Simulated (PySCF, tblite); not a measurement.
# GePH3: diradical character, part 4 of 4

tblite 0.8.0 and PySCF 2.14.0. Atoms count from 0. Earlier steps stand in the parts before.

## 18. Diradical character: TPSSh/def2-TZVP, X2C, grid 1, other SCF options, geometry of multiplicity 1

The job: settings as JSON, then the geometry in Å.

```
{"job": {"kind": "bs", "xc": "TPSSh", "basis": "def2-TZVP", "rks": true, "grid": 1, "scf": {"guess": "1e", "max_cycle": 95}, "x2c": true}, "charge": 0, "high_spin_multiplicity": 3}
P      2.170224    -0.088664    -0.037267
Ge    -0.139847     0.007275    -0.004877
H     -0.615494     1.462690    -0.193148
H     -0.674577    -0.519120     1.342540
H     -0.723062    -0.856578    -1.141719
```

Level: TPSSh/def2-TZVP high-spin, broken-symmetry and restricted single points, scalar X2C, gas phase.

Log:

```text
high-spin state, multiplicity 3
final grid: 21248 points
cycle   1  E = -2137.5342591027  dE =  2.115e+02  |g| = 1.085e+01  |ddm| = 8.097e+01
cycle   2  E = -2213.8614209047  dE = -7.633e+01  |g| = 9.336e+00  |ddm| = 8.268e+01
cycle   3  E = -2419.8654887386  dE = -2.060e+02  |g| = 9.904e+00  |ddm| = 3.336e+01
cycle   4  E = -2429.8800562823  dE = -1.001e+01  |g| = 5.029e+00  |ddm| = 6.701e+00
cycle   5  E = -2433.4150659242  dE = -3.535e+00  |g| = 3.661e+00  |ddm| = 4.309e+00
cycle   6  E = -2431.6976684976  dE =  1.717e+00  |g| = 1.991e+00  |ddm| = 1.144e+01
cycle   7  E = -2433.4375309778  dE = -1.740e+00  |g| = 2.340e+00  |ddm| = 1.115e+01
cycle   8  E = -2436.2378389075  dE = -2.800e+00  |g| = 1.262e+00  |ddm| = 1.174e+00
cycle   9  E = -2437.8957776646  dE = -1.658e+00  |g| = 4.930e-01  |ddm| = 1.371e+00
cycle  10  E = -2437.9774937306  dE = -8.172e-02  |g| = 1.184e-01  |ddm| = 5.086e-01
cycle  11  E = -2437.9855055923  dE = -8.012e-03  |g| = 1.621e-02  |ddm| = 1.382e-01
cycle  12  E = -2437.9858483241  dE = -3.427e-04  |g| = 5.913e-03  |ddm| = 3.160e-02
cycle  13  E = -2437.9858977476  dE = -4.942e-05  |g| = 2.238e-03  |ddm| = 1.326e-02
cycle  14  E = -2437.9859027868  dE = -5.039e-06  |g| = 1.219e-03  |ddm| = 4.810e-03
cycle  15  E = -2437.9859041983  dE = -1.411e-06  |g| = 2.917e-04  |ddm| = 1.983e-03
cycle  16  E = -2437.9859042721  dE = -7.383e-08  |g| = 8.259e-05  |ddm| = 4.591e-04
cycle  17  E = -2437.9859042770  dE = -4.882e-09  |g| = 3.396e-05  |ddm| = 1.343e-04
converged SCF energy = -2437.9859042770

broken-symmetry state, M_S = 0, start: spins of the second site flipped
final grid: 21248 points
cycle   1  E = -2437.9742040099  dE = -5.731e-03  |g| = 1.508e-02  |ddm| = 8.753e-02
cycle   2  E = -2437.9744439872  dE = -2.400e-04  |g| = 5.908e-03  |ddm| = 2.110e-02
cycle   3  E = -2437.9744520565  dE = -8.069e-06  |g| = 5.839e-03  |ddm| = 1.396e-02
cycle   4  E = -2437.9744738503  dE = -2.179e-05  |g| = 1.640e-03  |ddm| = 7.160e-03
cycle   5  E = -2437.9744743402  dE = -4.899e-07  |g| = 2.008e-04  |ddm| = 7.749e-04
cycle   6  E = -2437.9744743779  dE = -3.769e-08  |g| = 7.817e-05  |ddm| = 3.704e-04
cycle   7  E = -2437.9744743853  dE = -7.447e-09  |g| = 1.930e-05  |ddm| = 1.456e-04
converged SCF energy = -2437.9744743853

<S^2> high spin = 2.0092, broken symmetry = 1.0146
E(HS) - E(BS) = -2508.57 cm-1
J_noodleman = 2508.57 cm-1
J_unprojected = 1254.29 cm-1
J_yamaguchi = 2522.21 cm-1

restricted closed-shell singlet
final grid: 21248 points
cycle   1  E = -2137.4461440664  dE =  2.115e+02  |g| = 1.534e+01  |ddm| = 1.145e+02
cycle   2  E = -2212.3467784329  dE = -7.490e+01  |g| = 1.303e+01  |ddm| = 1.186e+02
cycle   3  E = -2418.7218619281  dE = -2.064e+02  |g| = 1.420e+01  |ddm| = 5.256e+01
cycle   4  E = -2432.2291153175  dE = -1.351e+01  |g| = 6.726e+00  |ddm| = 8.268e+00
cycle   5  E = -2433.9505378887  dE = -1.721e+00  |g| = 4.636e+00  |ddm| = 5.004e+00
cycle   6  E = -2431.2057341292  dE =  2.745e+00  |g| = 3.016e+00  |ddm| = 1.473e+01
cycle   7  E = -2434.5215926175  dE = -3.316e+00  |g| = 2.688e+00  |ddm| = 1.440e+01
cycle   8  E = -2437.1400177769  dE = -2.618e+00  |g| = 1.342e+00  |ddm| = 1.893e+00
cycle   9  E = -2437.8768978423  dE = -7.369e-01  |g| = 5.344e-01  |ddm| = 1.579e+00
cycle  10  E = -2437.9154039125  dE = -3.851e-02  |g| = 2.323e-01  |ddm| = 8.940e-01
cycle  11  E = -2437.9316111363  dE = -1.621e-02  |g| = 4.201e-02  |ddm| = 3.348e-01
cycle  12  E = -2437.9321526700  dE = -5.415e-04  |g| = 2.083e-02  |ddm| = 6.129e-02
cycle  13  E = -2437.9323015133  dE = -1.488e-04  |g| = 4.780e-03  |ddm| = 2.447e-02
cycle  14  E = -2437.9323097954  dE = -8.282e-06  |g| = 1.414e-03  |ddm| = 6.251e-03
cycle  15  E = -2437.9323104147  dE = -6.192e-07  |g| = 2.031e-04  |ddm| = 1.767e-03
cycle  16  E = -2437.9323104519  dE = -3.722e-08  |g| = 1.224e-04  |ddm| = 9.470e-04
cycle  17  E = -2437.9323104868  dE = -3.486e-08  |g| = 1.443e-04  |ddm| = 1.236e-03
cycle  18  E = -2437.9323105108  dE = -2.398e-08  |g| = 1.420e-04  |ddm| = 7.979e-04
cycle  19  E = -2437.9323104449  dE =  6.587e-08  |g| = 1.436e-04  |ddm| = 2.201e-03
cycle  20  E = -2437.9323103668  dE =  7.810e-08  |g| = 1.458e-04  |ddm| = 2.595e-03
cycle  21  E = -2437.9323105547  dE = -1.879e-07  |g| = 1.403e-04  |ddm| = 6.272e-03
cycle  22  E = -2437.9323103040  dE =  2.507e-07  |g| = 1.441e-04  |ddm| = 8.362e-03
cycle  23  E = -2437.9323102809  dE =  2.312e-08  |g| = 1.461e-04  |ddm| = 7.571e-04
cycle  24  E = -2437.9323102794  dE =  1.494e-09  |g| = 1.445e-04  |ddm| = 5.637e-05
cycle  25  E = -2437.9323093759  dE =  9.035e-07  |g| = 1.646e-04  |ddm| = 2.887e-02
cycle  26  E = -2437.9323103170  dE = -9.411e-07  |g| = 1.277e-04  |ddm| = 3.005e-02
cycle  27  E = -2437.9323105886  dE = -2.716e-07  |g| = 1.425e-04  |ddm| = 9.144e-03
cycle  28  E = -2437.9323111894  dE = -6.007e-07  |g| = 1.581e-04  |ddm| = 2.089e-02
cycle  29  E = -2437.9323126031  dE = -1.414e-06  |g| = 6.527e-04  |ddm| = 5.937e-02
cycle  30  E = -2437.9323127554  dE = -1.523e-07  |g| = 8.041e-04  |ddm| = 9.448e-03
cycle  31  E = -2437.9323119582  dE =  7.972e-07  |g| = 3.375e-04  |ddm| = 3.934e-02
cycle  32  E = -2437.9323107577  dE =  1.201e-06  |g| = 1.506e-04  |ddm| = 4.458e-02
cycle  33  E = -2437.9323095859  dE =  1.172e-06  |g| = 2.566e-04  |ddm| = 3.802e-02
cycle  34  E = -2437.9323089017  dE =  6.843e-07  |g| = 4.023e-04  |ddm| = 2.026e-02
cycle  35  E = -2437.9323096712  dE = -7.695e-07  |g| = 9.687e-04  |ddm| = 3.144e-02
cycle  36  E = -2437.9323133621  dE = -3.691e-06  |g| = 1.862e-03  |ddm| = 1.834e-01
cycle  37  E = -2437.9323137312  dE = -3.691e-07  |g| = 1.117e-03  |ddm| = 1.707e-02
cycle  38  E = -2437.9323136751  dE =  5.612e-08  |g| = 1.855e-03  |ddm| = 3.536e-02
cycle  39  E = -2437.9323137324  dE = -5.723e-08  |g| = 1.626e-03  |ddm| = 1.130e-02
cycle  40  E = -2437.9323129064  dE =  8.259e-07  |g| = 1.318e-04  |ddm| = 8.176e-02
cycle  41  E = -2437.9323136819  dE = -7.755e-07  |g| = 2.031e-03  |ddm| = 1.067e-01
cycle  42  E = -2437.9323062642  dE =  7.418e-06  |g| = 5.699e-03  |ddm| = 1.024e-01
cycle  43  E = -2437.9323129765  dE = -6.712e-06  |g| = 4.002e-04  |ddm| = 2.036e-01
cycle  44  E = -2437.9323139443  dE = -9.677e-07  |g| = 2.375e-04  |ddm| = 4.479e-02
cycle  45  E = -2437.9323147315  dE = -7.872e-07  |g| = 2.040e-03  |ddm| = 1.431e-01
cycle  46  E = -2437.9323151545  dE = -4.230e-07  |g| = 1.511e-03  |ddm| = 1.479e-02
cycle  47  E = -2437.9323137686  dE =  1.386e-06  |g| = 2.936e-03  |ddm| = 6.140e-02
cycle  48  E = -2437.9323145765  dE = -8.079e-07  |g| = 2.325e-03  |ddm| = 2.185e-02
cycle  49  E = -2437.9323147185  dE = -1.421e-07  |g| = 1.234e-04  |ddm| = 1.247e-01
cycle  50  E = -2437.9323151185  dE = -4.000e-07  |g| = 2.254e-04  |ddm| = 2.721e-02
cycle  51  E = -2437.9323157842  dE = -6.657e-07  |g| = 1.211e-03  |ddm| = 9.869e-02
cycle  52  E = -2437.9323154230  dE =  3.612e-07  |g| = 2.096e-03  |ddm| = 8.412e-02
cycle  53  E = -2437.9323164075  dE = -9.845e-07  |g| = 1.798e-04  |ddm| = 5.996e-02
cycle  54  E = -2437.9323161774  dE =  2.301e-07  |g| = 1.444e-03  |ddm| = 7.220e-02
cycle  55  E = -2437.9323159449  dE =  2.325e-07  |g| = 1.764e-03  |ddm| = 2.221e-02
cycle  56  E = -2437.9323158628  dE =  8.209e-08  |g| = 1.865e-03  |ddm| = 9.762e-03
cycle  57  E = -2437.9323159758  dE = -1.130e-07  |g| = 1.744e-03  |ddm| = 6.822e-03
cycle  58  E = -2437.9323166559  dE = -6.801e-07  |g| = 1.420e-04  |ddm| = 5.768e-02
cycle  59  E = -2437.9323166881  dE = -3.226e-08  |g| = 6.008e-05  |ddm| = 5.258e-03
cycle  60  E = -2437.9323168073  dE = -1.192e-07  |g| = 1.155e-04  |ddm| = 2.695e-02
cycle  61  E = -2437.9323168318  dE = -2.454e-08  |g| = 8.746e-05  |ddm| = 5.838e-03
cycle  62  E = -2437.9323169419  dE = -1.101e-07  |g| = 4.713e-04  |ddm| = 6.410e-02
cycle  63  E = -2437.9323169661  dE = -2.416e-08  |g| = 2.378e-04  |ddm| = 1.344e-02
cycle  64  E = -2437.9323169311  dE =  3.500e-08  |g| = 2.014e-05  |ddm| = 2.114e-02
cycle  65  E = -2437.9323169907  dE = -5.962e-08  |g| = 3.507e-04  |ddm| = 4.604e-02
cycle  66  E = -2437.9323169499  dE =  4.074e-08  |g| = 6.049e-04  |ddm| = 3.033e-02
cycle  67  E = -2437.9323169845  dE = -3.450e-08  |g| = 4.865e-04  |ddm| = 5.982e-03
cycle  68  E = -2437.9323170319  dE = -4.740e-08  |g| = 2.250e-04  |ddm| = 9.427e-03
cycle  69  E = -2437.9323170434  dE = -1.154e-08  |g| = 2.211e-04  |ddm| = 1.139e-02
cycle  70  E = -2437.9323170504  dE = -7.020e-09  |g| = 1.882e-05  |ddm| = 8.355e-03
converged SCF energy = -2437.9323170504
```

Run time: 17 s. Hardware: 1 thread of Arm Neoverse V1, shared host; peak memory 0.4 GiB.

In short:

```
                                                                           quantity          value
                                                                      J (Yamaguchi)      2522 cm⁻¹
                                                      low less high spin, projected  14.5 kcal/mol
closed shell less high spin (no spin gap: the broken-symmetry state lies far lower)  33.6 kcal/mol
```

## 19. Diradical character: CASSCF and SC-NEVPT2/def2-TZVP (6,6), geometry of multiplicity 1

The job: settings as JSON, then the geometry in Å.

```
{"job": {"kind": "cas", "basis": "def2-TZVP", "active": "frontier", "conv": 0.003, "fc": false, "max": 6, "thr": 0.005}, "charge": 0, "high_spin_multiplicity": 3}
P      2.170224    -0.088664    -0.037267
Ge    -0.139847     0.007275    -0.004877
H     -0.615494     1.462690    -0.193148
H     -0.674577    -0.519120     1.342540
H     -0.723062    -0.856578    -1.141719
```

Method: CASSCF and SC-NEVPT2/def2-TZVP spin states, gas phase.

Log:

```text
start orbitals: natural orbitals of the high-spin HF determinant (converged)
active space: 6 electrons in 6 orbitals, 22 closed; orbitals optimised for multiplicities 3 1
macro   0  E = -2417.8041347714  dE =  0.000e+00  |g| = 8.559e-02
macro   1  E = -2417.8064794148  dE = -2.345e-03  |g| = 2.415e-02
macro   2  E = -2417.8103292999  dE = -3.850e-03  |g| = 9.004e-02
macro   3  E = -2417.8115082526  dE = -1.179e-03  |g| = 1.365e-01
macro   4  E = -2417.8163369074  dE = -4.829e-03  |g| = 3.422e-02
macro   5  E = -2417.8197138079  dE = -3.377e-03  |g| = 4.937e-02
macro   6  E = -2417.8231506987  dE = -3.437e-03  |g| = 1.110e-01
macro   7  E = -2417.8261408682  dE = -2.990e-03  |g| = 5.321e-02
macro   8  E = -2417.8279100328  dE = -1.769e-03  |g| = 4.093e-02
macro   9  E = -2417.8282873470  dE = -3.773e-04  |g| = 2.940e-02
macro  10  E = -2417.8284213565  dE = -1.340e-04  |g| = 2.080e-02
macro  11  E = -2417.8285182525  dE = -9.690e-05  |g| = 1.598e-02
macro  12  E = -2417.8286025076  dE = -8.426e-05  |g| = 7.019e-03
macro  13  E = -2417.8286074921  dE = -4.985e-06  |g| = 6.243e-03
macro  14  E = -2417.8286435304  dE = -3.604e-05  |g| = 3.012e-03
macro  15  E = -2417.8286412539  step rejected
macro  16  E = -2417.8286470950  dE = -3.565e-06  |g| = 2.304e-03
CASSCF converged, mean energy = -2417.8286470950
2S+1 = 3  root 0  E(CAS) = -2417.85025235  E(NEVPT2) = -2418.43288638  occupations 1.980 1.974 1.000 1.000 0.028 0.019
2S+1 = 3  root 1  E(CAS) = -2417.67582938  E(NEVPT2) = -2418.30852427  occupations 1.987 1.973 1.006 1.000 0.025 0.008
2S+1 = 1  root 0  E(CAS) = -2417.80704184  E(NEVPT2) = -2418.39966416  occupations 1.982 1.976 1.000 1.000 0.025 0.017
2S+1 = 1  root 1  E(CAS) = -2417.80120938  E(NEVPT2) = -2418.39774288  occupations 1.982 1.976 1.006 0.995 0.025 0.017
2S+1 = 1  root 2  E(CAS) = -2417.76208091  E(NEVPT2) = -2418.35540886  occupations 1.980 1.971 1.010 0.998 0.026 0.017
D(spin-spin) = 0.3205 cm-1, E/D = 0.000
D(spin-orbit) = 3.0253 cm-1, D(total) = 3.3458 cm-1, E/D = 0.029
```

Run time: 5.6 s. Hardware: 1 thread of Arm Neoverse V1, shared host; peak memory 0.4 GiB.

From this job:

```
                   quantity          value
                 J (CASSCF)      4742 cm⁻¹
                 J (NEVPT2)      3646 cm⁻¹
low less high spin (NEVPT2)  20.8 kcal/mol
         diradical index y0           1.00
               zero-field D     3.346 cm⁻¹
```

## 20. Diradical character: B3LPY/def2-TZVP, geometry of multiplicity 1

The job: settings as JSON, then the geometry in Å.

```
{"job": {"kind": "bs", "xc": "B3LPY", "basis": "def2-TZVP", "rks": true, "grid": 1}, "charge": 0, "high_spin_multiplicity": 3}
P      2.170224    -0.088664    -0.037267
Ge    -0.139847     0.007275    -0.004877
H     -0.615494     1.462690    -0.193148
H     -0.674577    -0.519120     1.342540
H     -0.723062    -0.856578    -1.141719
```

Level: B3LPY/def2-TZVP high-spin, broken-symmetry and restricted single points, gas phase.

Log:

```text
KeyError: "LibXCFunctional: name 'B3LPY' not found."
```

Hardware: 1 thread of Arm Neoverse V1, shared host.

Diagnosis: No functional is called B3LPY: the name is misspelt. Cure: type the name correctly.

## 21. The levels compared

J for H = −2J S1·S2; the gap is low spin less high spin (projected; unprojected where the broken-symmetry state collapsed; or NEVPT2):

```
step                                            level                    geometry  J (cm⁻¹)  gap (kcal/mol)   time
   5             CASSCF and SC-NEVPT2/def2-TZVP (2,2)  geometry of multiplicity 3      3791            21.7  3.8 s
   7                                     HF/def2-TZVP  geometry of multiplicity 3      3419            19.8  1.7 s
   8                              BHandHLYP/def2-TZVP  geometry of multiplicity 3      2188            12.6  4.7 s
   9                                  TPSSh/def2-TZVP  geometry of multiplicity 3      2526            14.5   11 s
  10  TPSSh/def2-TZVP, X2C, grid 1, other SCF options  geometry of multiplicity 3      2523            14.5   17 s
  11             CASSCF and SC-NEVPT2/def2-TZVP (6,6)  geometry of multiplicity 3      3646            20.9  5.6 s
  13             CASSCF and SC-NEVPT2/def2-TZVP (2,2)  geometry of multiplicity 1      3790            21.7  3.7 s
  15                                     HF/def2-TZVP  geometry of multiplicity 1      3419            19.8  1.7 s
  16                              BHandHLYP/def2-TZVP  geometry of multiplicity 1      2188            12.6  4.5 s
  17                                  TPSSh/def2-TZVP  geometry of multiplicity 1      2525            14.5   11 s
  18  TPSSh/def2-TZVP, X2C, grid 1, other SCF options  geometry of multiplicity 1      2522            14.5   17 s
  19             CASSCF and SC-NEVPT2/def2-TZVP (6,6)  geometry of multiplicity 1      3646            20.8  5.6 s
```

CASSCF times leave out a start SCF that an earlier step had already made.

## 22. Summary of results

The summary covers parts 1 to 4.

| quantity | value |
| --- | --- |
| J (CASSCF) (step 5, CASSCF and SC-NEVPT2/def2-TZVP (2,2), geometry of multiplicity 3) | 4548 cm⁻¹ |
| J (NEVPT2) (step 5, CASSCF and SC-NEVPT2/def2-TZVP (2,2), geometry of multiplicity 3) | 3791 cm⁻¹ |
| low less high spin (NEVPT2) (step 5, CASSCF and SC-NEVPT2/def2-TZVP (2,2), geometry of multiplicity 3) | 21.7 kcal/mol |
| diradical index y0 (step 5, CASSCF and SC-NEVPT2/def2-TZVP (2,2), geometry of multiplicity 3) | 1.00 |
| J (geometry of multiplicity 3) | 2188 (BHandHLYP/def2-TZVP) to 3791 cm⁻¹ (CASSCF and SC-NEVPT2/def2-TZVP (2,2)) |
| J (geometry of multiplicity 1) | 2188 (BHandHLYP/def2-TZVP) to 3790 cm⁻¹ (CASSCF and SC-NEVPT2/def2-TZVP (2,2)) |
| relaxed multiplicity 1 less 3 (PBE0-D3(BJ)/def2-SVP, unprojected, ⟨S²⟩ 1.01 and 2.01) | 8.4 kcal/mol |
| runs | 2 failed, 0 ended on unsound input |

In words: Step 6 is set aside for J and the spin gap: the orbitals were optimised for multiplicity 1 alone, so the other state lies too high. The levels (geometry of multiplicity 3) with a meaningful J put the high-spin state lower (ferromagnetic coupling), from 2188 to 3791 cm⁻¹. The levels (geometry of multiplicity 1) with a meaningful J put the high-spin state lower (ferromagnetic coupling), from 2188 to 3790 cm⁻¹.
